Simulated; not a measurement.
# AlIn3: what a guessed cell relaxes into, part 2 of 2

The task: take a trial cell of AlIn3 to zero force and stress.

DFT PBE, scalar-relativistic, plane waves, PAW. The steps go on from the part before.

### 4 Coarse relaxation, continued

The end of the coarse run is made exact in the group found at a tolerance of 0.06 Å and reduced to its primitive cell.

File input.yaml:

```yaml
crystal:
  lattice:
    - [6.3061522752, 0.0, 0.0]
    - [-3.1530761376, 5.4612880704, 0.0]
    - [0.0, 0.0, 2.946597833]
  atoms:
    - { symbol: Al, position: [0.0, 0.0, 0.0] }
    - { symbol: In, position: [0.5, 0.0, 0.5] }
    - { symbol: In, position: [0.0, 0.5, 0.5] }
    - { symbol: In, position: [0.5, 0.5, 0.5] }
basis:
  ecutwfc: 420
kpoints:
  mp_grid: { grid: [3, 3, 6] }
hamiltonian:
  xc: pbe
scf:
  occupations: { method: gaussian, width: 0.1 }
  lower_state_search: "off"
output:
  forces: true
  stress: true
  eigenvalues: true
relax:
  adjacent_minimum: "off"
  f_tol: 0.04
  max_steps: 70
  cell: { stress_tol: 0.4 }
```

Started as:

```
dft run input.yaml --threads 1 --pin off --max-ram 2560MiB --backend cpu --events-out ev --progress --plain --runs-dir out
```

Log, cut to the lines that bear on the results:

```text
[...]
relax step   4: F+E_penalty+E_count = -17330.36448675 eV  Δ(F+E_penalty+E_count) = -4.199e-4 eV  max|allowed force component| = 7.297e-30 eV/Å  Δτ_max = 0.0000 Å  P = +0.102 GPa  Ω = 103.118 Å³  stress off target by 2.45e-1 GPa  SCF on the basis re-selected at this cell (its energy is not [...]
SCF converged after 4 iterations
Free energy (F): -17330.364487 eV
[...]
E sigma→0 (E₀):  -17330.362289 eV
Entropy (-TS):   -0.004396 eV (-1.099 meV/atom)
Fermi energy:    8.771146 eV
[...]
--- Forces (eV/Å), atoms counted from 1 ---
  atom   1  Al    -0.00000000     0.00000000     0.00000000
  atom   2  In     0.00000000     0.00000000     0.00000000
  atom   3  In     0.00000000     0.00000000     0.00000000
  atom   4  In    -0.00000000    -0.00000000     0.00000000
[...]
--- Stress (GPa, compression-positive) ---
        0.245109       0.000000       0.000000
        0.000000       0.245109      -0.000000
        0.000000      -0.000000      -0.184762
  P = ⅓ Tr σ = 0.1018 GPa (1.018 kbar)
--- Band table (eV; the first three rows and the last of 12) ---
[... band rows left out ...]
[...]
--- Relaxed structure (3 steps of the walk, 3 accepted, 1 SCFs on fresh bases) ---
  F+E_penalty+E_count = -17330.36448675 eV   max|allowed force component| = 7.297e-30 eV/Å   (the final SCF, on the basis selected at the relaxed cell)
  cell:  # Å, volume = 103.1179 Å³
    - [6.265925476852656, 2.6038230738161375e-34, 0.0]
    - [-3.132962738426328, 5.426450641174523, -1.879147440737382e-34]
    - [0.0, -1.013880188219078e-34, 3.032725871823558]
  atoms:
    - { symbol: Al, position: [-9.347044208011808e-36, 2.938760233163974e-36, 0.0] }
    - { symbol: In, position: [0.5, 4.7020163730623576e-35, 0.5] }
    - { symbol: In, position: [4.671009907129781e-36, 0.5, 0.5] }
    - { symbol: In, position: [0.5, 0.5, 0.5] }
```

Wall time 5.9 s (1 thread of Intel Xeon 6975P-C (Granite Rapids), shared host); peak memory 0.41 GiB.

### 5 Final relaxation

The end of the coarse run is made exact in the group found at a tolerance of 0.06 Å and reduced to its primitive cell.

File input.yaml:

```yaml
crystal:
  lattice:
    - [6.2659254769, 0.0, 0.0]
    - [-3.1329627384, 5.4264506412, 0.0]
    - [0.0, 0.0, 3.0327258718]
  atoms:
    - { symbol: Al, position: [0.0, 0.0, 0.0] }
    - { symbol: In, position: [0.5, 0.0, 0.5] }
    - { symbol: In, position: [0.0, 0.5, 0.5] }
    - { symbol: In, position: [0.5, 0.5, 0.5] }
basis:
  ecutwfc: 420
kpoints:
  mp_grid: { grid: [12, 12, 16] }
hamiltonian:
  xc: pbe
scf:
  occupations: { method: gaussian, width: 0.1 }
output:
  forces: true
  stress: true
  eigenvalues: true
  write_density: true
  write_potential: true
  elf: true
  volumetric_format: npy
relax:
  adjacent_minimum: "off"
  f_tol: 0.01
  max_steps: 80
  cell: { stress_tol: 0.05 }
```

Started as:

```
dft run input.yaml --threads 1 --pin off --max-ram 2560MiB --backend cpu --events-out ev --progress --plain --runs-dir out
```

Log, cut to the lines that bear on the results:

```text
Warning: RAYON_NUM_THREADS=1 ignored (pool sized by the plan → 1); use --threads N
[...]
[... 4 set-up lines as earlier in the session ...]
[...]
Crystal: 4 atoms, lattice volume = 103.118 Å³
Basis set: ecut = 420 eV, 2027 PW (Γ), exchange–correlation on 90×90×48 points (8 copies of the dense FFT grid, shifted against one another)
Bands: 26, of which v1, the nominal top of the filled ones, is band 21 counted from 1 (20 counted from 0)
[... 1 set-up line as earlier in the session ...]
Space group: P6/mmm (ITA 191), of the structure as read, at distance tolerance 4.7e-5 Å
k-points: 171 of 2304
[...]
SCF iter   1: F=—  HF=-17330.367157 eV  |F-HF|=—  |Δ(HF+E_count)|=         —  Δρ=1.45e-3  dr2=6.19e-3  ethr=1.77e-3  ⟨swp⟩=7.2  Hψ=21048  notcnv=0
[...]
  atom   3  In    -0.00000000     0.00000000     0.00000000
  atom   4  In     0.00000000     0.00000000     0.00000000
[...]
--- Stress (GPa, compression-positive) ---
        0.003597      -0.000000       0.000000
        0.000000       0.003597       0.000000
        0.000000       0.000000      -0.018338
  P = ⅓ Tr σ = -0.0037 GPa (-0.037 kbar)
--- Band table (eV; the first three rows and the last of 171) ---
[... band rows left out ...]
[...]
--- Relaxed structure (3 steps of the walk, 3 accepted, 1 SCFs on fresh bases) ---
  F+E_penalty+E_count = -17330.36626775 eV   max|allowed force component| = 2.708e-29 eV/Å   (the final SCF, on the basis selected at the relaxed cell)
  cell:  # Å, volume = 102.0662 Å³
    - [6.219370037465675, -2.8653010154842997e-11, 0.0]
    - [-3.1096850187080234, 5.386132447995377, 0.0]
    - [0.0, 0.0, 3.046903553550643]
  atoms:
    - { symbol: Al, position: [1.311066147543558e-35, 3.489075443494396e-36, 0.0] }
    - { symbol: In, position: [0.5, 0.0, 0.5] }
    - { symbol: In, position: [0.0, 0.5, 0.5] }
    - { symbol: In, position: [0.5000000000000001, 0.5000000000000001, 0.5] }
```

Run time: 61 s. Hardware: 1 thread of Intel Xeon 6975P-C (Granite Rapids), shared host; peak memory 0.69 GiB.

The steps of the relaxation:

| step | E - E(step 1) (eV/cell) | largest force component (eV/Å) | pressure (GPa) | volume (Å³) |
| --- | --- | --- | --- | --- |
| 1 | 0.0000 | 0.0000 | -0.36 | 103.12 |
| 2 | -0.0036 | 0.0000 | -0.02 | 102.13 |
| 3 | -0.0037 | 0.0000 | 0.00 | 102.07 |
| 4 | -0.0035 | 0.0000 | 0.00 | 102.07 |

Step 1 is the start. Step 4 repeats the geometry before it on a plane-wave basis chosen anew for that cell, so its energy need not be comparable with the rows above.

|  | before | after | change |
| --- | --- | --- | --- |
| a (Å) | 6.266 | 6.219 | -0.7 % |
| b (Å) | 6.266 | 6.219 | -0.7 % |
| c (Å) | 3.033 | 3.047 | +0.5 % |
| volume (Å³/atom) | 25.78 | 25.52 | -1.0 % |
| shortest distance (Å) | 3.033 | 3.047 | +0.5 % |
| space group (0.01 Å) | P6/mmm | P6/mmm | same |

The run keeps the 24 symmetry operations of the start, so it could not have lowered the symmetry.

Density in a lattice plane of the grid's cell (edges 6.22 and 3.05 Å, at 0.000 of the third edge), which holds Al and In.

Values in e/Å³, 6 rows by 12 columns:
```
 0.12  0.16  0.15  0.10  0.14  0.32  0.52  0.32  0.14  0.10  0.15  0.16
 0.20  0.17  0.12  0.11  0.29  1.93  4.91  1.93  0.29  0.11  0.12  0.17
 0.16  0.14  0.10  0.11  0.45  4.73 12.98  4.73  0.45  0.11  0.10  0.14
 0.20  0.17  0.12  0.11  0.29  1.93  4.91  1.93  0.29  0.11  0.12  0.17
 0.12  0.16  0.15  0.10  0.14  0.32  0.52  0.32  0.14  0.10  0.15  0.16
 0.07  0.11  0.16  0.10  0.10  0.16  0.20  0.16  0.10  0.10  0.16  0.11
```
Columns run along the first of these edges and rows up along the second, over one cell in 12 and 6 even steps from the bottom left corner. Atoms in the plane (fractional): Al at (0.00, 0.00), In at (0.50, 0.50).

ELF in the same plane.

Ten even steps from ' ' (0.00) to '@' (0.79):
```
==::==%%%%**==----------------------==**%%%%==::
==++##@@##++--------------------------++##@@##++
@@@@@@%%**==----------::..::----------==**%%@@@@
@@@@%%**==----------..      ..----------==**%%@@
%%%%##++==----------..      ..----------==++##%%
@@@@%%**==----------..      ..----------==**%%@@
@@@@@@%%**==----------::..::----------==**%%@@@@
==++##@@##++--------------------------++##@@##++
==::==%%%%**==----------------------==**%%%%==::
@@**::##%%##==----==============----==##%%##::**
```
Columns run along the first of these edges and rows up along the second, over one cell in 24 and 10 even steps from the bottom left corner. Atoms in the plane (fractional): Al at (0.00, 0.00), In at (0.50, 0.50).

Both are smooth fields of the valence electrons: close to the nuclei they are not physical.

Maxima of ELF outside the ion cores: 0.81 in the shell around Al, 1.0 Å from Al.

### 6 Variant: mp_grid.grid [8, 8, 11], occupations.method tetrahedron_uncorrected, width left out

File input.yaml:

```yaml
crystal:
  lattice:
    - [6.2193700375, 0.0, 0.0]
    - [-3.1096850187, 5.386132448, 0.0]
    - [0.0, 0.0, 3.0469035536]
  atoms:
    - { symbol: Al, position: [0.0, 0.0, 0.0] }
    - { symbol: In, position: [0.5, 0.0, 0.5] }
    - { symbol: In, position: [0.0, 0.5, 0.5] }
    - { symbol: In, position: [0.5, 0.5, 0.5] }
basis:
  ecutwfc: 420
kpoints:
  mp_grid: { grid: [8, 8, 11] }
hamiltonian:
  xc: pbe
scf:
  occupations: { method: tetrahedron_uncorrected }
output:
  forces: true
  eigenvalues: true
  stress: true
```

Started as:

```
dft run input.yaml --threads 1 --pin off --max-ram 2560MiB --backend cpu --events-out ev --progress --plain --runs-dir out
```

Log, cut to the lines that bear on the results:

```text
Warning: RAYON_NUM_THREADS=1 ignored (pool sized by the plan → 1); use --threads N
[...]
[... 4 set-up lines as earlier in the session ...]
[...]
Crystal: 4 atoms, lattice volume = 102.066 Å³
Basis set: ecut = 420 eV, 2027 PW (Γ), exchange–correlation on 90×90×48 points (8 copies of the dense FFT grid, shifted against one another)
Bands: 26, of which v1, the nominal top of the filled ones, is band 21 counted from 1 (20 counted from 0)
[... 2 set-up lines as earlier in the session ...]
k-points: 60 of 704
[...]
SCF iter   1: F=—  HF=-17330.187445 eV  |F-HF|=—  |Δ(HF+E_count)|=         —  Δρ=1.63e-3  dr2=8.13e-3  ethr=1.77e-3  ⟨swp⟩=8.0  Hψ=7777  notcnv=0
[...]
SCF iter   7: F=-17330.182552 eV  HF=-17330.182552 eV  |F-HF|=1.08e-9  |Δ(HF+E_count)|=   7.35e-8  Δρ=2.16e-6  dr2=3.88e-9  ethr=2.38e-10  ⟨swp⟩=4.6  Hψ=5449  notcnv=0
[...]
SCF converged after 7 iterations
Free energy (F): -17330.182552 eV
[...]
E sigma→0 (E₀):  -17330.182552 eV
Entropy (-TS):   -0.000112 eV (-0.028 meV/atom)
Fermi energy:    8.926981 eV
[...]
--- Forces (eV/Å), atoms counted from 1 ---
  atom   1  Al     0.00000000     0.00000000     0.00000000
  atom   2  In     0.00000000     0.00000000     0.00000000
  atom   3  In    -0.00000000     0.00000000     0.00000000
  atom   4  In     0.00000000     0.00000000     0.00000000
[...]
--- Stress (GPa, compression-positive) ---
        0.710938      -0.000000       0.000000
       -0.000000       0.710938       0.000000
        0.000000       0.000000      -0.567952
  P = ⅓ Tr σ = 0.2846 GPa (2.846 kbar)
--- Band table (eV; the first three rows and the last of 60) ---
[... band rows left out ...]
[...]
```

Run time: 5 s. Hardware: 1 thread of Intel Xeon 6975P-C (Granite Rapids), shared host; peak memory 0.44 GiB.

```
    run     ending         energy change  pressure (GPa)  gap (eV)  force (eV/Å)  cycles  time
 step 5  converged                     0             0.0      0.00          0.00       -  61 s
variant  converged  +44.8 meV/atom (σ→0)             0.3      0.00          0.00       7   5 s
```

Changing the k-point mesh and smearing moves the energy by +44.8 meV/atom (σ→0 values). More than one kind of setting changed, and this run alone doesn't tell their shares apart. The variant is not converged in its settings.

### 7 Summary of results

This closing draws on all 2 parts. Changes of volume or cell count from the first structure of part 1.

| quantity | value |
| --- | --- |
| symmetry at the end (tolerance 0.05 Å) | space group P6/mmm (No. 191) |
| conventional cell | a = 6.219 Å, b = 6.219 Å, c = 3.047 Å, α = 90.00°, β = 90.00°, γ = 120.00° |
| volume | 25.52 Å³/atom |
| energy over the elements | +0.17 eV/atom |
| gap on the mesh | none (metal) |

In words: The space group P6/mmm (No. 191) is kept, and the volume per atom shrinks by 6.8 % from the first guess. With a positive formation energy it can't be a ground state. No finished test with a distortion of lower symmetry is shown, so the end may be a saddle point.
